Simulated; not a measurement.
# MoRu3: a trial structure relaxed, part 2 of 3

Where does this trial cell of MoRu3 go when cell and atoms are let free?

DFT PBE, scalar-relativistic, plane waves, PAW. The steps go on from the part before.

## 3. Coarse relaxation

input.yaml

```yaml
crystal:
  lattice:
    - [3.10282275, 0.0, 0.0]
    - [0.0, 3.28271668, 0.0]
    - [0.0, 0.0, 5.70466514]
  atoms:
    - { symbol: Mo, position: [0.5, 0.5, 0.5] }
    - { symbol: Ru, position: [0.0, 0.0, 0.16728941] }
    - { symbol: Ru, position: [0.0, 0.0, 0.83271059] }
    - { symbol: Ru, position: [0.0, 0.0, 0.5] }
basis:
  ecutwfc: 420
kpoints:
  mp_grid: { grid: [6, 6, 4] }
hamiltonian:
  xc: pbe
scf:
  occupations: { method: gaussian, width: 0.1 }
  lower_state_search: "off"
output:
  forces: true
  stress: true
  eigenvalues: true
relax:
  adjacent_minimum: "off"
  f_tol: 0.04
  max_steps: 70
  cell: { stress_tol: 0.4 }
```

On the command line:

```sh
$ dft run input.yaml --threads 1 --pin off --max-ram 2560MiB --backend cpu --events-out ev --progress --plain --runs-dir out
```

Log:

```text
Warning: RAYON_NUM_THREADS=1 ignored (pool sized by the plan → 1); use --threads N
Engine: dft, x86_64-unknown-linux-gnu
Pseudopotentials: kind: paw
Pseudopotential: Mo, paw, valence charge 14, recommended cutoff 420 eV (normal), Mo.paw
Pseudopotential: Ru, paw, valence charge 16, recommended cutoff 420 eV (normal), Ru.paw
Functional definition: PBE
  parameter kappa = 0.804
  parameter beta = 0.06672455060314922
  exchange = pbe_x(kappa = kappa, mu = beta*pi^2/3)
  correlation = pbe_c(beta = beta)
Crystal: 4 atoms, lattice volume = 58.106 Å³
Basis set: ecut = 420 eV, 1139 PW (Γ), exchange–correlation on 48×48×80 points (8 copies of the dense FFT grid, shifted against one another)
Bands: 38, of which v1, the nominal top of the filled ones, is band 31 counted from 1 (30 counted from 0)
Symmetry: 8 space group operations
Space group: Pmmm (ITA 47), of the structure as read, at distance tolerance 3.9e-5 Å
k-points: 48 of 144
Non-local potential: Mo, projectors of the file, l = 0: 3, l = 1: 2, l = 2: 2, l = 3: 1
Non-local potential: Ru, projectors of the file, l = 0: 3, l = 1: 2, l = 2: 2, l = 3: 1
PAW form: soft (Blöchl's): semilocal exchange-correlation on the pseudo side does not see the compensation charge
PAW one-centre angular grid: Mo, 590 points (default); XC on 64 Gauss nodes
PAW one-centre angular grid: Ru, 590 points (default); XC on 64 Gauss nodes
Initial density: superposition of atomic densities (neutral atoms: chi_scale 0, normalization atom), corrected by the library's trained network
Initial wavefunctions: pseudopotential atomic-orbital guess
Functional: x = pbe(κ = 0.804, μ = 0.2195149727645171), c = pbe(β = 0.06672455060314922)
SCF iter   1: F=—  HF=-22575.403361 eV  |F-HF|=—  |Δ(HF+E_count)|=         —  Δρ=3.88e-2  dr2=7.68e-1  ethr=1.77e-3  ⟨swp⟩=6.0  Hψ=7068  notcnv=0
preconditioner: auto → Kerker (q_TF=auto, 2.758 Å⁻¹)  [metal: Δε(μ)=0.018 eV  Ē_g=6.547 eV  σ=0.100 eV  W_gap=0.10  n_scr=16 (ndim 8)  ℏωp=26.7 eV  f_vac=0.002  D(μ)=3.04/eV (n_scr^D=36)]
SCF iter   2: F=—  HF=-22575.312988 eV  |F-HF|=—  |Δ(HF+E_count)|=   9.04e-2  Δρ=2.04e-2  dr2=2.25e-1  ethr=1.24e-3  ⟨swp⟩=1.8  Hψ=2325  notcnv=0  defer=35
SCF iter   3: F=—  HF=-22575.250767 eV  |F-HF|=—  |Δ(HF+E_count)|=   6.22e-2  Δρ=3.67e-3  dr2=1.48e-2  ethr=3.63e-4  ⟨swp⟩=2.0  Hψ=2499  notcnv=0  defer=79
SCF iter   4: F=—  HF=-22575.247694 eV  |F-HF|=—  |Δ(HF+E_count)|=   3.07e-3  Δρ=1.31e-3  dr2=2.30e-3  ethr=2.38e-5  ⟨swp⟩=2.1  Hψ=2219  notcnv=0  defer=81
SCF iter   5: F=—  HF=-22575.247449 eV  |F-HF|=—  |Δ(HF+E_count)|=   2.45e-4  Δρ=4.56e-4  dr2=2.71e-4  ethr=3.70e-6  ⟨swp⟩=2.0  Hψ=2107  notcnv=0  defer=81
SCF iter   6: F=—  HF=-22575.247462 eV  |F-HF|=—  |Δ(HF+E_count)|=   1.30e-5  Δρ=1.66e-4  dr2=1.80e-5  ethr=4.36e-7  ⟨swp⟩=2.0  Hψ=2280  notcnv=0  defer=81
SCF iter   7: F=—  HF=-22575.247484 eV  |F-HF|=—  |Δ(HF+E_count)|=   2.28e-5  Δρ=5.00e-5  dr2=1.82e-6  ethr=2.90e-8  ⟨swp⟩=2.0  Hψ=2929  notcnv=0  defer=84
SCF iter   8: F=—  HF=-22575.247485 eV  |F-HF|=—  |Δ(HF+E_count)|=   5.13e-7  Δρ=1.66e-5  dr2=1.26e-7  ethr=2.93e-9  ⟨swp⟩=2.1  Hψ=2516  notcnv=0  defer=84
SCF iter   9: F=-22575.247485 eV  HF=-22575.247485 eV  |F-HF|=1.50e-9  |Δ(HF+E_count)|=   3.24e-8  Δρ=4.39e-6  dr2=1.21e-8  ethr=1.61e-10  ⟨swp⟩=9.9  Hψ=7407  notcnv=0
SCF 1 converged in 9 iterations: F = -22575.247485 eV  dr2 = 1.21e-8
relax step   1: F+E_penalty+E_count = -22575.24748501 eV  Δ(F+E_penalty+E_count) = +0.000e0 eV  max|allowed force component| = 5.559e0 eV/Å  Δτ_max = 0.0000 Å  P = +135.382 GPa  Ω = 58.106 Å³  (9 SCF iters, dr2 threshold 1.00e-7 eV, accepted)
Crystal: 4 atoms, lattice volume = 62.400 Å³
Basis set: ecut = 420 eV, 1243 PW (Γ), exchange–correlation on 48×48×80 points (8 copies of the dense FFT grid, shifted against one another)
Initial density: handed on by an earlier stage of this run
Initial wavefunctions: those handed on with the density
iter 1 solved again at ethr=1.62e-4 eV; its pass at ethr=3.10e-3 eV (dr2=1.01e-1 eV) is discarded
SCF iter   1: F=—  HF=-22579.816018 eV  |F-HF|=—  |Δ(HF+E_count)|=         —  Δρ=1.29e-2  dr2=9.86e-2  ethr=1.62e-4  ⟨swp⟩=1.9  Hψ=9470  notcnv=0
preconditioner: auto → LDOS  [metal: Δε(μ)=0.006 eV  Ē_g=5.844 eV  σ=0.100 eV  W_gap=0.03  n_scr=16 (ndim 8)  ℏωp=25.7 eV  f_vac=0.010  D(μ)=4.33/eV (n_scr^D=46)  β→1.0]
SCF iter   2: F=—  HF=-22579.816155 eV  |F-HF|=—  |Δ(HF+E_count)|=   1.37e-4  Δρ=9.40e-3  dr2=7.47e-2  ethr=1.59e-4  ⟨swp⟩=2.1  Hψ=3476  notcnv=0
preconditioner: auto → Kerker (q_TF=auto, 2.725 Å⁻¹)  [metal: Δε(μ)=0.014 eV  Ē_g=5.814 eV  σ=0.100 eV  W_gap=0.08  n_scr=16 (ndim 8)  ℏωp=25.7 eV  f_vac=0.008  D(μ)=4.40/eV (n_scr^D=46)  β→0.5]
SCF iter   3: F=—  HF=-22579.796784 eV  |F-HF|=—  |Δ(HF+E_count)|=   1.94e-2  Δρ=1.45e-3  dr2=5.96e-4  ethr=1.20e-4  ⟨swp⟩=2.0  Hψ=3045  notcnv=0  defer=10
SCF iter   4: F=—  HF=-22579.796990 eV  |F-HF|=—  |Δ(HF+E_count)|=   2.06e-4  Δρ=3.40e-4  dr2=4.59e-5  ethr=9.61e-7  ⟨swp⟩=2.1  Hψ=3446  notcnv=0  defer=10
SCF iter   5: F=—  HF=-22579.796954 eV  |F-HF|=—  |Δ(HF+E_count)|=   3.59e-5  Δρ=8.67e-5  dr2=7.55e-6  ethr=7.40e-8  ⟨swp⟩=2.2  Hψ=2144  notcnv=0  defer=10
SCF iter   6: F=—  HF=-22579.796953 eV  |F-HF|=—  |Δ(HF+E_count)|=   6.10e-7  Δρ=2.72e-5  dr2=6.95e-7  ethr=1.22e-8  ⟨swp⟩=2.1  Hψ=2082  notcnv=0  defer=10
SCF iter   7: F=-22579.796953 eV  HF=-22579.796953 eV  |F-HF|=6.03e-9  |Δ(HF+E_count)|=   1.82e-8  Δρ=9.87e-6  dr2=9.90e-8  ethr=6.45e-10  ⟨swp⟩=6.2  Hψ=6393  notcnv=0
SCF 2 converged in 7 iterations: F = -22579.796953 eV  dr2 = 9.90e-8
relax step   2: F+E_penalty+E_count = -22579.79695344 eV  Δ(F+E_penalty+E_count) = -4.549e0 eV  max|allowed force component| = 1.204e0 eV/Å  Δτ_max = 0.0261 Å  P = +84.518 GPa  Ω = 62.400 Å³  energy of the carried Pulay correction = -3.709e-3 eV  (7 SCF iters, dr2 threshold 4.00e-7 eV, accepted)
Crystal: 4 atoms, lattice volume = 67.674 Å³
Basis set: ecut = 420 eV, 1313 PW (Γ), exchange–correlation on 48×48×80 points (8 copies of the dense FFT grid, shifted against one another)
iter 1 solved again at ethr=1.30e-4 eV; its pass at ethr=3.10e-3 eV (dr2=8.06e-2 eV) is discarded
SCF iter   1: F=—  HF=-22582.627868 eV  |F-HF|=—  |Δ(HF+E_count)|=         —  Δρ=9.76e-3  dr2=8.05e-2  ethr=1.30e-4  ⟨swp⟩=2.1  Hψ=8475  notcnv=0
preconditioner: auto → LDOS  [metal: Δε(μ)=0.013 eV  Ē_g=5.204 eV  σ=0.100 eV  W_gap=0.07  n_scr=16 (ndim 8)  ℏωp=24.7 eV  f_vac=0.014  D(μ)=4.94/eV (n_scr^D=54)  β→1.0]
SCF iter   2: F=—  HF=-22582.625695 eV  |F-HF|=—  |Δ(HF+E_count)|=   2.17e-3  Δρ=6.32e-3  dr2=3.40e-2  ethr=1.30e-4  ⟨swp⟩=2.0  Hψ=3426  notcnv=0
SCF iter   3: F=—  HF=-22582.617388 eV  |F-HF|=—  |Δ(HF+E_count)|=   8.31e-3  Δρ=9.34e-4  dr2=8.90e-4  ethr=5.48e-5  ⟨swp⟩=2.0  Hψ=3020  notcnv=0
SCF iter   4: F=—  HF=-22582.617229 eV  |F-HF|=—  |Δ(HF+E_count)|=   1.59e-4  Δρ=2.48e-4  dr2=4.48e-5  ethr=1.44e-6  ⟨swp⟩=2.0  Hψ=3261  notcnv=0
SCF iter   5: F=—  HF=-22582.617169 eV  |F-HF|=—  |Δ(HF+E_count)|=   6.06e-5  Δρ=5.69e-5  dr2=2.04e-6  ethr=7.23e-8  ⟨swp⟩=2.0  Hψ=3173  notcnv=0
SCF iter   6: F=-22582.617169 eV  HF=-22582.617169 eV  |F-HF|=7.80e-9  |Δ(HF+E_count)|=   3.69e-7  Δρ=7.96e-6  dr2=2.51e-8  ethr=6.45e-10  ⟨swp⟩=5.5  Hψ=7519  notcnv=0
SCF 3 converged in 6 iterations: F = -22582.617169 eV  dr2 = 2.51e-8
relax step   3: F+E_penalty+E_count = -22582.61716887 eV  Δ(F+E_penalty+E_count) = -2.820e0 eV  max|allowed force component| = 2.479e-1 eV/Å  Δτ_max = 0.0133 Å  P = +46.644 GPa  Ω = 67.674 Å³  energy of the carried Pulay correction = -7.921e-3 eV  (6 SCF iters, dr2 threshold 4.00e-7 eV, accepted)
[... from here on, the SCF cycles and remarks between the steps are left out ...]
relax step   4: F+E_penalty+E_count = -22584.12749225 eV  Δ(F+E_penalty+E_count) = -1.510e0 eV  max|allowed force component| = 3.812e-1 eV/Å  Δτ_max = 0.0056 Å  P = +19.793 GPa  Ω = 73.261 Å³  energy of the carried Pulay correction = -1.202e-2 eV  (6 SCF iters, dr2 threshold 4.00e-7 eV, accepted)
relax step   5: F+E_penalty+E_count = -22584.68385568 eV  Δ(F+E_penalty+E_count) = -5.564e-1 eV  max|allowed force component| = 4.511e-1 eV/Å  Δτ_max = 0.0132 Å  P = +3.068 GPa  Ω = 77.903 Å³  energy of the carried Pulay correction = -1.517e-2 eV  (6 SCF iters, dr2 threshold 4.00e-7 eV, accepted)
relax step   6: F+E_penalty+E_count = -22584.73769131 eV  Δ(F+E_penalty+E_count) = -5.384e-2 eV  max|allowed force component| = 9.594e-1 eV/Å  Δτ_max = 0.0346 Å  P = +0.237 GPa  Ω = 79.038 Å³  energy of the carried Pulay correction = -1.591e-2 eV  (6 SCF iters, dr2 threshold 4.00e-7 eV, accepted)
relax step   7: F+E_penalty+E_count = -22584.87742925 eV  Δ(F+E_penalty+E_count) = -1.397e-1 eV  max|allowed force component| = 6.647e-1 eV/Å  Δτ_max = 0.0024 Å  P = -0.875 GPa  Ω = 78.654 Å³  energy of the carried Pulay correction = -1.566e-2 eV  (6 SCF iters, dr2 threshold 4.00e-7 eV, accepted)
relax step   8: F+E_penalty+E_count = -22584.90431503 eV  Δ(F+E_penalty+E_count) = -2.689e-2 eV  max|allowed force component| = 1.286e-1 eV/Å  Δτ_max = 0.0149 Å  P = -0.451 GPa  Ω = 77.564 Å³  energy of the carried Pulay correction = -1.495e-2 eV  (6 SCF iters, dr2 threshold 4.00e-7 eV, accepted)
relax step   9: F+E_penalty+E_count = -22584.93034350 eV  Δ(F+E_penalty+E_count) = -2.603e-2 eV  max|allowed force component| = 9.489e-2 eV/Å  Δτ_max = 0.0079 Å  P = -0.421 GPa  Ω = 77.964 Å³  energy of the carried Pulay correction = -1.521e-2 eV  (6 SCF iters, dr2 threshold 4.00e-7 eV, accepted)
relax step  10: F+E_penalty+E_count = -22584.93928622 eV  Δ(F+E_penalty+E_count) = -8.943e-3 eV  max|allowed force component| = 4.193e-2 eV/Å  Δτ_max = 0.0038 Å  P = +0.309 GPa  Ω = 77.968 Å³  energy of the carried Pulay correction = -1.521e-2 eV  (5 SCF iters, dr2 threshold 4.00e-7 eV, accepted)
relax step  11: F+E_penalty+E_count = -22584.94034169 eV  Δ(F+E_penalty+E_count) = -1.055e-3 eV  max|allowed force component| = 2.225e-2 eV/Å  Δτ_max = 0.0006 Å  P = -0.210 GPa  Ω = 78.043 Å³  energy of the carried Pulay correction = -1.526e-2 eV  (4 SCF iters, dr2 threshold 4.00e-7 eV, accepted)
relax step  12: F+E_penalty+E_count = -22585.23489054 eV  Δ(F+E_penalty+E_count) = -2.945e-1 eV  max|allowed force component| = 9.244e-2 eV/Å  Δτ_max = 0.0000 Å  P = +5.529 GPa  Ω = 78.043 Å³  stress off target by 8.20e0 GPa  SCF on the basis re-selected at this cell (its energy is not comparable with the rows above)  (7 SCF iters)
relax step  13: F+E_penalty+E_count = -22585.34673631 eV  Δ(F+E_penalty+E_count) = -1.118e-1 eV  max|allowed force component| = 2.906e-1 eV/Å  Δτ_max = 0.0062 Å  P = +1.336 GPa  Ω = 80.091 Å³  energy of the carried Pulay correction = -9.417e-4 eV  (6 SCF iters, dr2 threshold 4.00e-7 eV, accepted)
relax step  14: F+E_penalty+E_count = -22585.45685564 eV  Δ(F+E_penalty+E_count) = -1.101e-1 eV  max|allowed force component| = 3.422e-1 eV/Å  Δτ_max = 0.0053 Å  P = +1.192 GPa  Ω = 80.405 Å³  energy of the carried Pulay correction = -1.161e-3 eV  (7 SCF iters, dr2 threshold 4.00e-7 eV, accepted)
relax step  15: F+E_penalty+E_count = -22585.56232810 eV  Δ(F+E_penalty+E_count) = -1.055e-1 eV  max|allowed force component| = 6.723e-1 eV/Å  Δτ_max = 0.0131 Å  P = +0.047 GPa  Ω = 81.266 Å³  energy of the carried Pulay correction = -1.499e-3 eV  (6 SCF iters, dr2 threshold 4.00e-7 eV, accepted)
relax step  16: F+E_penalty+E_count = -22585.59974866 eV  Δ(F+E_penalty+E_count) = -3.742e-2 eV  max|allowed force component| = 3.676e-1 eV/Å  Δτ_max = 0.0196 Å  P = +1.947 GPa  Ω = 80.946 Å³  energy of the carried Pulay correction = -1.305e-3 eV  (6 SCF iters, dr2 threshold 4.00e-7 eV, accepted)
relax step  17: F+E_penalty+E_count = -22585.62697400 eV  Δ(F+E_penalty+E_count) = -2.723e-2 eV  max|allowed force component| = 4.139e-2 eV/Å  Δτ_max = 0.0061 Å  P = -0.193 GPa  Ω = 81.587 Å³  energy of the carried Pulay correction = -1.637e-3 eV  (6 SCF iters, dr2 threshold 4.00e-7 eV, accepted)
relax step  18: F+E_penalty+E_count = -22585.62821611 eV  Δ(F+E_penalty+E_count) = -1.242e-3 eV  max|allowed force component| = 1.149e-2 eV/Å  Δτ_max = 0.0021 Å  P = -0.196 GPa  Ω = 81.614 Å³  energy of the carried Pulay correction = -1.688e-3 eV  (5 SCF iters, dr2 threshold 4.00e-7 eV, accepted)
relax step  19: F+E_penalty+E_count = -22585.64311117 eV  Δ(F+E_penalty+E_count) = -1.490e-2 eV  max|allowed force component| = 1.044e-2 eV/Å  Δτ_max = 0.0000 Å  P = +0.163 GPa  Ω = 81.614 Å³  stress off target by 8.29e-1 GPa  SCF on the basis re-selected at this cell (its energy is not comparable with the rows above)  (6 SCF iters)
relax step  20: F+E_penalty+E_count = -22585.64415152 eV  Δ(F+E_penalty+E_count) = -1.040e-3 eV  max|allowed force component| = 1.846e-2 eV/Å  Δτ_max = 0.0008 Å  P = +0.035 GPa  Ω = 81.794 Å³  energy of the carried Pulay correction = -2.275e-5 eV  (4 SCF iters, dr2 threshold 4.00e-7 eV, accepted)
Basis set: ecut = 420 eV, 1617 PW (Γ), exchange–correlation on 36×64×96 points (8 copies of the dense FFT grid, shifted against one another)
iter 1 solved again at ethr=1.20e-7 eV; its pass at ethr=3.10e-3 eV (dr2=7.45e-5 eV) is discarded
SCF iter   1: F=—  HF=-22585.644086 eV  |F-HF|=—  |Δ(HF+E_count)|=         —  Δρ=3.61e-5  dr2=3.42e-7  ethr=1.20e-7  ⟨swp⟩=4.0  Hψ=12222  notcnv=0
preconditioner: auto → LDOS  [metal: Δε(μ)=0.010 eV  Ē_g=4.048 eV  σ=0.100 eV  W_gap=0.06  n_scr=20 (ndim 8)  ℏωp=22.5 eV  f_vac=0.089  D(μ)=6.75/eV (n_scr^D=78)  β→1.0]
SCF iter   2: F=—  HF=-22585.644185 eV  |F-HF|=—  |Δ(HF+E_count)|=   9.97e-5  Δρ=1.72e-5  dr2=2.72e-7  ethr=5.52e-10  ⟨swp⟩=2.6  Hψ=3249  notcnv=0
SCF iter   3: F=—  HF=-22585.644185 eV  |F-HF|=—  |Δ(HF+E_count)|=   1.15e-7  Δρ=4.72e-6  dr2=1.52e-8  ethr=4.39e-10  ⟨swp⟩=2.0  Hψ=2805  notcnv=0
SCF iter   4: F=-22585.644185 eV  HF=-22585.644185 eV  |F-HF|=1.67e-10  |Δ(HF+E_count)|=   5.42e-8  Δρ=1.12e-6  dr2=9.00e-10  ethr=4.13e-12  ⟨swp⟩=3.8  Hψ=7954  notcnv=0
SCF 21 converged in 4 iterations: F = -22585.644185 eV  dr2 = 9.00e-10
relax step  21: F+E_penalty+E_count = -22585.64418514 eV  Δ(F+E_penalty+E_count) = -3.362e-5 eV  max|allowed force component| = 1.829e-2 eV/Å  Δτ_max = 0.0000 Å  P = +0.033 GPa  Ω = 81.794 Å³  stress off target by 7.68e-2 GPa  SCF on the basis re-selected at this cell (its energy is not comparable with the rows above)  (4 SCF iters)
basis re-selected at this cell: Δ(F+E_penalty+E_count) = -3.362e-5 eV, ΔP = -0.002 GPa vs the last step (what re-selecting the basis moved, of the pressure what is left beyond the Pulay correction that the steps carried, after the strain that the cell walked since its last selection, with what the two solves' SCF thresholds leave and, on support functions, any second-order correction that the steps lacked; it is no measure of the basis error at this ecutwfc). The dense FFT grid was sized anew with the basis: this SCF ran on 18×32×48 points, the steps before it on 18×30×48, so part of this shift can come from that change (see relax.cell in the input reference). This SCF's stress stands 7.68e-2 GPa from its target on what of the cell is left free (relax.cell.stress_tol is 4.00e-1 GPa) and its largest allowed force component is 1.83e-2 eV/Å (relax.f_tol is 4.00e-2 eV/Å): within both
SCF converged after 4 iterations
Free energy (F): -22585.644185 eV
Harris-Foulkes:  -22585.644185 eV  (|F-HF|=1.67e-10)
Internal energy: -22585.610449 eV  (E = F + TS)
E sigma→0 (E₀):  -22585.627317 eV
Entropy (-TS):   -0.033736 eV (-8.434 meV/atom)
Fermi energy:    14.458251 eV
--- Per-component energies (eV) ---
  E_band       = -731.278112
  E_kinetic    = 1984.758377
  E_local      = -7913.554089  (includes V_loc(G=0)·N_el)
  E_nonlocal   = 1181.559421
  E_hartree    = 2884.780420
  E_xc         = -749.296595
  E_vxc        = -938.594616  (∫ρ·V_xc dr)
  E_paw        = -13587.412475  (= ΣΔE_a)
  E_vpaw       = -815.007196  (= ΣTr[D̂ρ^β])
  E_aug_tail   = -0.000517  (compensation charges beyond the density's cutoff)
  E_ewald      = -6386.444991
  E_smearing   = -0.033736  (= −TS)
  E_closure    = 0.000000  (closes the sum)
  Σ components = -22585.644185   (vs F -22585.644185, Δ=0.00e0)
--- Forces (eV/Å), atoms counted from 1 ---
  atom   1  Mo    -0.00000000     0.00000000     0.00000000
  atom   2  Ru    -0.00000000     0.00000000    -0.01828746
  atom   3  Ru     0.00000000    -0.00000000     0.01828746
  atom   4  Ru    -0.00000000     0.00000000     0.00000000
  max |Σ_I F_I| component: 3.47e-18 eV/Å
--- Stress (GPa, compression-positive) ---
       -0.027351       0.000000      -0.000000
        0.000000       0.049355      -0.000000
       -0.000000      -0.000000       0.076762
  P = ⅓ Tr σ = 0.0329 GPa (0.329 kbar)
--- Band table (eV; the first three rows and the last of 48) ---
  k-point 0: bands = ["-58.5899", "-58.3565", "-58.1922", "-46.9534", "-29.3556", "-29.1741", "-28.6175", "-28.1055", "-28.0844", "-27.9345", "-27.9150", "-27.7994", "-27.6790", "-21.1154", "-20.9866", "-20.1593", "7.8861", "8.6140", "9.0769", "9.5879", "9.9109", "10.7045", "10.9425", "11.4797", "12.5557", "12.6860", "12.9664", "13.0512", "13.1829", "14.1695", "14.2895", "14.7627", "15.1669", "15.1842", "15.2834", "16.0829", "16.4130", "16.6543"]
  k-point 1: bands = ["-58.5790", "-58.3816", "-58.1781", "-46.9534", "-29.6238", "-28.7694", "-28.6162", "-28.0999", "-28.0909", "-27.9293", "-27.9291", "-27.8180", "-27.7908", "-21.1154", "-20.9866", "-20.1593", "8.0371", "8.9513", "9.1079", "9.3579", "9.7038", "10.8521", "11.5110", "11.5352", "11.9514", "12.4940", "12.5575", "12.7595", "12.9989", "14.0479", "14.3080", "14.7425", "15.1861", "15.3181", "15.9276", "15.9780", "16.0978", "16.6521"]
  k-point 2: bands = ["-58.5658", "-58.4064", "-58.1664", "-46.9534", "-29.7466", "-28.6149", "-28.3834", "-28.0970", "-28.0937", "-28.0837", "-27.9425", "-27.9245", "-27.7835", "-21.1154", "-20.9866", "-20.1593", "8.1656", "9.0851", "9.1977", "9.5222", "10.1245", "10.2172", "11.0110", "11.6797", "12.2789", "12.3183", "12.3663", "12.5592", "12.9864", "13.3265", "14.7239", "14.9082", "15.2038", "15.4090", "15.9031", "15.9422", "16.1916", "16.6350"]
  k-point 47: bands = ["-58.4840", "-58.3262", "-58.0893", "-46.7784", "-29.6517", "-28.8311", "-28.6527", "-28.5076", "-28.4523", "-28.3167", "-28.0214", "-28.0205", "-27.8545", "-21.4567", "-20.9634", "-20.8759", "8.2273", "8.9593", "9.0453", "9.8273", "10.9160", "11.1573", "11.1680", "11.4495", "12.0763", "12.0807", "12.4504", "14.0321", "14.2297", "14.6243", "14.8535", "15.3887", "15.4158", "17.3398", "18.3568", "18.5546", "18.5741", "18.8263"]
--- Relaxed structure (18 steps of the walk, 18 accepted, 3 SCFs on fresh bases) ---
  F+E_penalty+E_count = -22585.64418514 eV   max|allowed force component| = 1.829e-2 eV/Å   (the final SCF, on the basis selected at the relaxed cell)
  cell:  # Å, volume = 81.7936 Å³
    - [2.615404692042649, -1.3369317369037904e-31, -1.063422315818977e-17]
    - [-1.3989370655876125e-31, 4.497877966625685, 1.0120269282541829e-31]
    - [-1.9551449447605694e-17, 1.7586880931658466e-31, 6.953010558178961]
  atoms:
    - { symbol: Mo, position: [0.5, 0.49999999999999994, 0.5] }
    - { symbol: Ru, position: [5.379690478131715e-19, 2.2040899454598286e-34, 0.16201827832341778] }
    - { symbol: Ru, position: [-5.379690478131725e-19, -3.516116453155055e-34, 0.8379817216765825] }
    - { symbol: Ru, position: [7.703719777548943e-34, 3.6381521064905416e-35, 0.5] }
```

Run time: 85 s. Hardware: 1 thread of Intel Xeon Platinum 8488C (Sapphire Rapids), shared host; peak memory 0.5 GiB.

Step by step:

| step | energy from step 1 (eV/cell) | largest force component (eV/Å) | pressure (GPa) | volume (Å³) |
| --- | --- | --- | --- | --- |
| 1 | 0.0000 | 5.5588 | 135.38 | 58.11 |
| 2 | -4.5495 | 1.2039 | 84.52 | 62.40 |
| 3 | -7.3697 | 0.2479 | 46.64 | 67.67 |
| 4 | -8.8800 | 0.3812 | 19.79 | 73.26 |
| 5 | -9.4364 | 0.4511 | 3.07 | 77.90 |
| 6 | -9.4902 | 0.9594 | 0.24 | 79.04 |
| 7 | -9.6299 | 0.6647 | -0.88 | 78.65 |
| 8 | -9.6568 | 0.1286 | -0.45 | 77.56 |
| 9 | -9.6829 | 0.0949 | -0.42 | 77.96 |
| 10 | -9.6918 | 0.0419 | 0.31 | 77.97 |
| 11 | -9.6929 | 0.0222 | -0.21 | 78.04 |
| 12 | -9.9874 | 0.0924 | 5.53 | 78.04 |
| 13 | -10.0993 | 0.2906 | 1.34 | 80.09 |
| 14 | -10.2094 | 0.3422 | 1.19 | 80.40 |
| 15 | -10.3148 | 0.6723 | 0.05 | 81.27 |
| 16 | -10.3523 | 0.3676 | 1.95 | 80.95 |
| 17 | -10.3795 | 0.0414 | -0.19 | 81.59 |
| 18 | -10.3807 | 0.0115 | -0.20 | 81.61 |
| 19 | -10.3956 | 0.0104 | 0.16 | 81.61 |
| 20 | -10.3967 | 0.0185 | 0.03 | 81.79 |
| 21 | -10.3967 | 0.0183 | 0.03 | 81.79 |

Step 1 is the start. Steps 12, 19, 21 each repeat the geometry before them on a plane-wave basis chosen anew, so the energy can jump there without any move.

|  | before | after | change |
| --- | --- | --- | --- |
| a (Å) | 3.103 | 2.615 | -15.7 % |
| b (Å) | 3.283 | 4.498 | +37.0 % |
| c (Å) | 5.705 | 6.953 | +21.9 % |
| volume (Å³/atom) | 14.53 | 20.45 | +40.8 % |
| shortest distance (Å) | 1.898 | 2.253 | +18.7 % |
| space group (0.01 Å) | Pmmm | Pmmm | same |

The run keeps the 8 symmetry operations of the start, so it could not have lowered the symmetry.

(Continued in part 3 of 3.)
